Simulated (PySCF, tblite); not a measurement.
# C₈H₉NO: Lewis adducts, NMR shifts, part 2 of 2

tblite 0.8.0 and PySCF 2.14.0. Atoms count from 0.

## Step 11: Single point (C₈H₉NO): wB97X-D3(BJ)/ma-def2-SVP in dichloromethane

Geometry: PBE0-D3(BJ)/ma-def2-SVP.

The job: settings as JSON, then the geometry in Å.

```
{"job": {"kind": "sp", "xc": "wB97X", "basis": "ma-def2-SVP", "d3": "d3bj", "grid": 2, "solvent": "dichloromethane"}, "charge": 0, "multiplicity": 1}
O     -2.917924    -0.821149    -1.740802
C     -2.854197     0.295242    -1.271870
N     -2.195181     0.629481    -0.136917
C     -1.433433    -0.322512     0.643698
C      0.056905    -0.214268     0.432202
C      0.909861     0.133211     1.482490
C      2.286894     0.237641     1.277730
C      2.823252    -0.003833     0.014950
C      1.977707    -0.352105    -1.040852
C      0.605062    -0.457072    -0.834102
H     -3.354874     1.172354    -1.744282
H     -2.140956     1.610672     0.106121
H     -1.673312    -0.191433     1.710045
H     -1.787968    -1.319829     0.343468
H      0.493110     0.322356     2.476340
H      2.941582     0.509809     2.109240
H      3.900589     0.076636    -0.148653
H      2.393463    -0.549165    -2.032052
H     -0.055458    -0.738355    -1.659142
```

Log:

```text
final grid: 160216 points
cycle   1  E = -440.1514879162  dE = -1.607e-03  |g| = 4.035e-02  |ddm| = 9.690e-01
cycle   2  E = -440.1515003297  dE = -1.241e-05  |g| = 4.553e-02  |ddm| = 2.212e-01
cycle   3  E = -440.1518915688  dE = -3.912e-04  |g| = 5.482e-03  |ddm| = 6.850e-02
cycle   4  E = -440.1519057994  dE = -1.423e-05  |g| = 2.035e-03  |ddm| = 3.726e-02
cycle   5  E = -440.1519081386  dE = -2.339e-06  |g| = 6.019e-04  |ddm| = 1.565e-02
cycle   6  E = -440.1519083018  dE = -1.632e-07  |g| = 2.101e-04  |ddm| = 3.364e-03
cycle   7  E = -440.1519083299  dE = -2.804e-08  |g| = 8.233e-05  |ddm| = 2.204e-03
cycle   8  E = -440.1519083332  dE = -3.364e-09  |g| = 1.977e-05  |ddm| = 6.478e-04
converged SCF energy = -440.1519083332
```

It took 21 s on 1 thread of Arm Neoverse V1, shared host; peak memory 1.4 GiB.

## Step 12: Lewis adducts: wB97X-D3(BJ)/ma-def2-SVP

This step combines the energies above: geometries from PBE0-D3(BJ)/ma-def2-SVP, zero-point and thermal terms from GFN2-xTB.

The job, as its differences from that of step 11:

```diff
@@ -1,2 +1,2 @@
-{"job": {"kind": "sp", "xc": "wB97X", "basis": "ma-def2-SVP", "d3": "d3bj", "grid": 2, "solvent": "dichloromethane"}, "charge": 0, "multiplicity": 1}
+{"job": {"kind": "la", "atoms": [1], "partners": ["H-", "F-"], "geom": {"xc": "PBE0", "basis": "ma-def2-SVP", "d3": "d3bj", "grid": 1}, "level": {"xc": "wB97X", "basis": "ma-def2-SVP", "d3": "d3bj", "solvents": ["dichloromethane"]}}, "charge": 0, "multiplicity": 1}
 O     -2.917924    -0.821149    -1.740802
```

Output (the driver's rows laid out field by field):

```text
Lewis adducts, wB97X-D3(BJ)/ma-def2-SVP // PBE0-D3(BJ)/ma-def2-SVP

row 1
  formula                 C8H10NO
  charge                  -1
  multiplicity            1
  smiles                  [O-]CNCc1ccccc1
  kept                    yes
  pieces                  1
  point_group             C1
  partner                 H-
  start_atom              1
  bound_to                1 C 1.147
  nearest                 1 C 1.147
  parent_bonds_kept       yes
  electronic              126.24
  enthalpy                114.4
  free_energy             82.39
  solution                dichloromethane 22.43
  partner_charge          -0.021
```

Run time: 9.3 min. Hardware: 1 thread of Arm Neoverse V1, shared host; peak memory 0.4 GiB.

Some single points behind these values are not shown above.

Energy given off on binding (kJ/mol, gas phase, 298 K for the thermal columns):

| partner | nearest atom | electronic | enthalpy | free energy |
| --- | --- | --- | --- | --- |
| H- | C1, 1.15 Å | 126.2 | 114.4 | 82.4 |

Enthalpies in a continuum (kJ/mol, same sign): dichloromethane: H- 22.4.

## Step 13: NMR shifts: GIAO PBE0/pcSseg-1

The job, as its differences from that of step 12:

```diff
@@ -1,2 +1,2 @@
-{"job": {"kind": "la", "atoms": [1], "partners": ["H-", "F-"], "geom": {"xc": "PBE0", "basis": "ma-def2-SVP", "d3": "d3bj", "grid": 1}, "level": {"xc": "wB97X", "basis": "ma-def2-SVP", "d3": "d3bj", "solvents": ["dichloromethane"]}}, "charge": 0, "multiplicity": 1}
+{"job": {"kind": "nmr", "xc": "PBE0", "basis": "pcSseg-1", "pop": false}, "charge": 0, "multiplicity": 1}
 O     -2.917924    -0.821149    -1.740802
```

With the program's defaults for keys left out, this is: GIAO PBE0/pcSseg-1 NMR shielding, non-relativistic, gas phase.

Log:

```text
coarse grid: 16416 points
cycle   1  E = -439.4745883449  dE =  1.734e+00  |g| = 8.471e-01  |ddm| = 4.192e+00
cycle   2  E = -438.9131674243  dE =  5.614e-01  |g| = 1.860e+00  |ddm| = 2.578e+00
cycle   3  E = -439.6178330715  dE = -7.047e-01  |g| = 1.951e-01  |ddm| = 1.978e+00
cycle   4  E = -439.6251323782  dE = -7.299e-03  |g| = 9.281e-02  |ddm| = 2.488e-01
cycle   5  E = -439.6268825592  dE = -1.750e-03  |g| = 2.317e-02  |ddm| = 8.108e-02
cycle   6  E = -439.6269911533  dE = -1.086e-04  |g| = 7.245e-03  |ddm| = 2.177e-02
cycle   7  E = -439.6270022443  dE = -1.109e-05  |g| = 2.515e-03  |ddm| = 7.680e-03
cycle   8  E = -439.6270036978  dE = -1.453e-06  |g| = 8.247e-04  |ddm| = 2.884e-03
final grid: 160216 points
cycle   9  E = -439.6949548292  dE = -2.485e-05  |g| = 1.301e-02  |ddm| = 4.787e-02
cycle  10  E = -439.6948720756  dE =  8.275e-05  |g| = 2.446e-02  |ddm| = 2.994e-02
cycle  11  E = -439.6949891103  dE = -1.170e-04  |g| = 2.979e-03  |ddm| = 2.012e-02
cycle  12  E = -439.6949911400  dE = -2.030e-06  |g| = 2.006e-04  |ddm| = 2.870e-03
cycle  13  E = -439.6949911474  dE = -7.392e-09  |g| = 9.010e-05  |ddm| = 3.027e-04
cycle  14  E = -439.6949911490  dE = -1.616e-09  |g| = 3.735e-05  |ddm| = 1.113e-04
cycle  15  E = -439.6949911494  dE = -3.220e-10  |g| = 1.409e-05  |ddm| = 4.654e-05
converged SCF energy = -439.6949911494

GIAO shielding tensors (ppm)
atom      isotropic    diamagn.    paramagn.     s11        s22        s33       span
  0 O      -82.481     402.494    -484.975   -390.290   -203.759    346.608    736.897
  1 C       22.295     243.394    -221.099    -76.948     51.589     92.242    169.190
  2 N      115.257     328.325    -213.068     -3.708    149.700    199.779    203.487
  3 C      141.943     245.191    -103.247    110.906    146.195    168.729     57.823
  4 C       38.413     262.131    -223.717    -59.667      5.459    169.449    229.116
  5 C       51.386     252.182    -200.795    -54.150     47.621    160.688    214.838
  6 C       50.906     254.193    -203.287    -58.892     37.513    174.096    232.989
  7 C       50.968     254.432    -203.464    -59.511     36.143    176.272    235.783
  8 C       49.121     254.387    -205.266    -63.205     35.394    175.174    238.379
  9 C       48.338     252.908    -204.570    -58.816     31.529    172.300    231.115
 10 H       23.134      24.675      -1.541     19.481     22.854     27.068      7.587
 11 H       26.700      34.004      -7.304     22.162     28.196     29.741      7.578
 12 H       28.163      31.005      -2.841     22.356     28.207     33.928     11.572
 13 H       25.644      30.719      -5.075     22.922     24.683     29.327      6.405
 14 H       24.075      32.881      -8.805     20.720     23.261     28.245      7.525
 15 H       23.876      29.522      -5.646     20.492     24.477     26.660      6.168
 16 H       23.860      29.181      -5.321     20.618     24.560     26.401      5.783
 17 H       23.725      30.653      -6.928     20.303     23.980     26.893      6.590
 18 H       23.393      34.174     -10.781     18.818     22.143     29.219     10.401
```

Wall time 35 s (1 thread of Arm Neoverse V1, shared host); peak memory 1.3 GiB.

No reference compound was run at this level, so shieldings alone are listed. Atoms listed in one row are averaged.

| atoms | environment | σ (ppm) |
| --- | --- | --- |
| C1 | amide carbonyl carbon | 22.3 |
| C4 | substituted aromatic carbon | 38.4 |
| C5, C9 | aromatic CH | 49.9 |
| C6, C8 | aromatic CH | 50.0 |
| C7 | aromatic CH | 51.0 |
| C3 | sp3 CH2 bonded to N, on an aromatic ring | 141.9 |
| H10 | hydrogen on an amide carbonyl carbon | 23.13 |
| H14, H18 | hydrogen on an aromatic CH | 23.73 |
| H15, H17 | hydrogen on an aromatic CH | 23.80 |
| H16 | hydrogen on an aromatic CH | 23.86 |
| H11 | hydrogen on an amide-type nitrogen | 26.70 |
| H12, H13 | hydrogen on an sp3 CH2 bonded to N, on an aromatic ring | 26.90 |
| O0 | amide-type carbonyl oxygen | -82.5 |
| N2 | amide-type nitrogen | 115.3 |

Ring of atoms C4, C5, C6, C7, C8, C9: NICS(0) -8.8, NICS(1) -11.4, NICS(1)zz -28.6 ppm (means of both faces).

## Step 14: NMR shifts (C8H10NO−): GIAO PBE0/pcSseg-1

The job: settings as JSON, then the geometry in Å.

```
{"job": {"kind": "nmr", "xc": "PBE0", "basis": "pcSseg-1", "pop": false}, "charge": -1, "multiplicity": 1}
O     -2.334401    -0.626769    -1.978251
C     -2.276436     0.603843    -1.532685
N     -2.343635     0.704850    -0.018038
C     -1.597455    -0.344878     0.645468
C     -0.095893    -0.301836     0.456872
C      0.770284     0.075558     1.489629
C      2.151658     0.143465     1.288992
C      2.687122    -0.165868     0.038441
C      1.829772    -0.539714    -1.001713
C      0.452293    -0.607634    -0.802027
H     -3.114665     1.288695    -1.867648
H     -1.981299     1.616753     0.264917
H     -1.825416    -0.332561     1.727745
H     -1.975577    -1.287829     0.217702
H      0.351942     0.318672     2.473033
H      2.811154     0.436609     2.112104
H      3.767672    -0.113126    -0.126940
H      2.244129    -0.779679    -1.986126
H     -0.262042    -0.891209    -1.593714
H     -1.324972     1.167998    -1.837534
```

Level: GIAO PBE0/pcSseg-1 NMR shielding, non-relativistic, gas phase.

Log:

```text
coarse grid: 17040 points
cycle   1  E = -439.9747158484  dE =  1.523e+00  |g| = 9.904e-01  |ddm| = 4.285e+00
cycle   2  E = -434.4765482883  dE =  5.498e+00  |g| = 3.076e+00  |ddm| = 1.438e+01
cycle   3  E = -440.0335501961  dE = -5.557e+00  |g| = 7.237e-01  |ddm| = 1.436e+01
cycle   4  E = -440.1627936586  dE = -1.292e-01  |g| = 3.628e-01  |ddm| = 8.889e-01
cycle   5  E = -440.1814085889  dE = -1.861e-02  |g| = 2.240e-01  |ddm| = 7.715e-01
cycle   6  E = -440.1948237224  dE = -1.342e-02  |g| = 7.245e-02  |ddm| = 3.183e-01
cycle   7  E = -440.1961592904  dE = -1.336e-03  |g| = 1.448e-02  |ddm| = 1.198e-01
cycle   8  E = -440.1961962997  dE = -3.701e-05  |g| = 7.057e-03  |ddm| = 2.094e-02
cycle   9  E = -440.1962075413  dE = -1.124e-05  |g| = 1.808e-03  |ddm| = 7.929e-03
cycle  10  E = -440.1962082551  dE = -7.138e-07  |g| = 7.443e-04  |ddm| = 2.574e-03
final grid: 165584 points
cycle  11  E = -440.2657509082  dE = -5.440e-05  |g| = 9.741e-03  |ddm| = 6.350e-02
cycle  12  E = -440.2657314049  dE =  1.950e-05  |g| = 1.410e-02  |ddm| = 2.770e-02
cycle  13  E = -440.2657715925  dE = -4.019e-05  |g| = 2.358e-03  |ddm| = 1.906e-02
cycle  14  E = -440.2657727293  dE = -1.137e-06  |g| = 2.223e-04  |ddm| = 3.452e-03
cycle  15  E = -440.2657727391  dE = -9.802e-09  |g| = 7.714e-05  |ddm| = 3.864e-04
cycle  16  E = -440.2657727400  dE = -9.320e-10  |g| = 4.505e-05  |ddm| = 1.387e-04
cycle  17  E = -440.2657727406  dE = -5.301e-10  |g| = 1.068e-05  |ddm| = 5.711e-05
converged SCF energy = -440.2657727406

GIAO shielding tensors (ppm)
atom      isotropic    diamagn.    paramagn.     s11        s22        s33       span
  0 O      223.478     403.891    -180.413     70.225    269.359    330.850    260.625
  1 C       98.449     239.110    -140.661     67.684     83.590    144.072     76.388
  2 N      171.794     324.354    -152.560    121.545    143.922    249.917    128.372
  3 C      135.589     240.794    -105.205    100.675    136.450    169.642     68.967
  4 C       30.638     260.055    -229.417    -69.261    -15.578    176.753    246.014
  5 C       54.537     252.200    -197.663    -50.368     56.990    156.989    207.357
  6 C       56.003     253.912    -197.909    -55.016     53.693    169.332    224.348
  7 C       59.219     254.059    -194.840    -48.916     55.333    171.238    220.154
  8 C       52.116     253.844    -201.727    -61.071     46.259    171.162    232.233
  9 C       35.618     250.964    -215.346    -63.151     -6.473    176.478    239.629
 10 H       25.168      26.437      -1.269     20.099     24.660     30.746     10.648
 11 H       32.264      35.016      -2.751     25.007     32.888     38.898     13.891
 12 H       28.713      30.709      -1.996     22.290     29.739     34.108     11.817
 13 H       25.621      29.103      -3.482     21.931     26.103     28.828      6.898
 14 H       24.508      33.403      -8.895     21.198     23.724     28.600      7.402
 15 H       24.467      30.415      -5.948     21.212     25.050     27.138      5.926
 16 H       24.631      30.123      -5.492     21.431     25.509     26.953      5.522
 17 H       24.143      30.987      -6.844     20.703     24.434     27.292      6.589
 18 H       21.204      30.527      -9.323     12.927     21.777     28.909     15.982
 19 H       25.407      30.039      -4.632     22.125     24.633     29.462      7.337
```

Run time: 40 s. Hardware: 1 thread of Arm Neoverse V1, shared host; peak memory 1.2 GiB.

No reference compound was run at this level, so shieldings alone are listed. Atoms listed in one row are averaged.

| atoms | environment | σ (ppm) |
| --- | --- | --- |
| C4 | carbon bonded to 3 C | 30.6 |
| C5, C9 | carbon bonded to 2 C, H | 45.1 |
| C6, C8 | carbon bonded to 2 C, H | 54.1 |
| C7 | carbon bonded to 2 C, H | 59.2 |
| C1 | carbon bonded to N, O, 2 H | 98.4 |
| C3 | carbon bonded to C, N, 2 H | 135.6 |
| H14, H18 | hydrogen on a carbon bonded to 2 C | 22.86 |
| H15, H17 | hydrogen on a carbon bonded to 2 C | 24.30 |
| H16 | hydrogen on a carbon bonded to 2 C | 24.63 |
| H10, H19 | hydrogen on a carbon bonded to N, O | 25.29 |
| H12, H13 | hydrogen on a carbon bonded to C, N | 27.17 |
| H11 | hydrogen on a nitrogen bonded to 2 C | 32.26 |
| O0 | oxygen bonded to C | 223.5 |
| N2 | nitrogen bonded to 2 C, H | 171.8 |

Ring of atoms C4, C5, C6, C7, C8, C9: NICS(0) -8.6, NICS(1) -11.4, NICS(1)zz -28.2 ppm (means of both faces).

## Step 15: Spectra of the species

The job: settings as JSON, then the geometry in Å.

```
{"job": {"kind": "la", "atoms": [1], "partners": ["H-", "F-"], "geom": {"xc": "PBE0", "basis": "ma-def2-SVP", "d3": "d3bj", "grid": 1}, "level": {"xc": "wB97X", "basis": "ma-def2-SVP", "d3": "d3bj", "solvents": ["dichloromethane"]}, "spectra": true}, "charge": 0, "multiplicity": 1}
O     -2.917924    -0.821149    -1.740802
C     -2.854197     0.295242    -1.271870
N     -2.195181     0.629481    -0.136917
C     -1.433433    -0.322512     0.643698
C      0.056905    -0.214268     0.432202
C      0.909861     0.133211     1.482490
C      2.286894     0.237641     1.277730
C      2.823252    -0.003833     0.014950
C      1.977707    -0.352105    -1.040852
C      0.605062    -0.457072    -0.834102
H     -3.354874     1.172354    -1.744282
H     -2.140956     1.610672     0.106121
H     -1.673312    -0.191433     1.710045
H     -1.787968    -1.319829     0.343468
H      0.493110     0.322356     2.476340
H      2.941582     0.509809     2.109240
H      3.900589     0.076636    -0.148653
H      2.393463    -0.549165    -2.032052
H     -0.055458    -0.738355    -1.659142
```

Log:

```text
nmr O=CNCc1ccccc1 +0: GIAO PBE0/pcSseg-1 NMR shielding, non-relativistic, gas phase
nmr [O-]CNCc1ccccc1 -1: GIAO PBE0/pcSseg-1 NMR shielding, non-relativistic, gas phase
```

Wall time 75 s (1 thread of Arm Neoverse V1, shared host); peak memory 1.2 GiB.

This step only lists the spectra that were run on the species above.

## Step 16: Outcome

What follows sums up all 2 parts.

```
                                                              quantity                                                                                   value
                             strongest single infrared mode (GFN2-xTB)                                                                   1770 cm⁻¹, 554 km/mol
                                          zero-point energy (GFN2-xTB)                                                                           94.5 kcal/mol
                                                           point group                                                                                      C1
                                  rotational constants (main isotopes)                                                                    3.33, 0.77, 0.66 GHz
                 binding enthalpy (−ΔH), H- (wB97X-D3(BJ)/ma-def2-SVP)                                                                            114.4 kJ/mol
shieldings of C, H (PBE0/pcSseg-1, a mean where the table joins atoms)  C1 22.3, C4 38.4, C5 49.9, C6 50.0, C7 51.0, C3 141.9, H10 23.1, H14 23.7 ppm and more
```

What this shows: No mode is imaginary among the 51: a minimum at this level. The strongest single mode, at 1770 cm⁻¹, moves mainly C1 and O0. GFN2-xTB is a fitted tight-binding method: band positions and strengths are rough. Its intensities can rank the bands wrongly. The optimisation took 6 steps and gained 0.058 eV; among the close pairs (by a distance rule), C9–H18 changed most, from 1.080 to 1.094 Å (PBE0/ma-def2-SVP). No frequency check was run at this level, so the end point may be a saddle. The binding enthalpy (−ΔH) at H- is 114.4 kJ/mol at wB97X-D3(BJ)/ma-def2-SVP; zero-point and thermal terms move it by -11.8 kJ/mol from the electronic value. At PBE0/pcSseg-1: Shielding is most anisotropic at O0 (span 737 ppm, paramagnetic term -485 ppm). NICS(1)zz of -29 ppm above the planar ring from C4 marks a diatropic (aromatic) ring current.
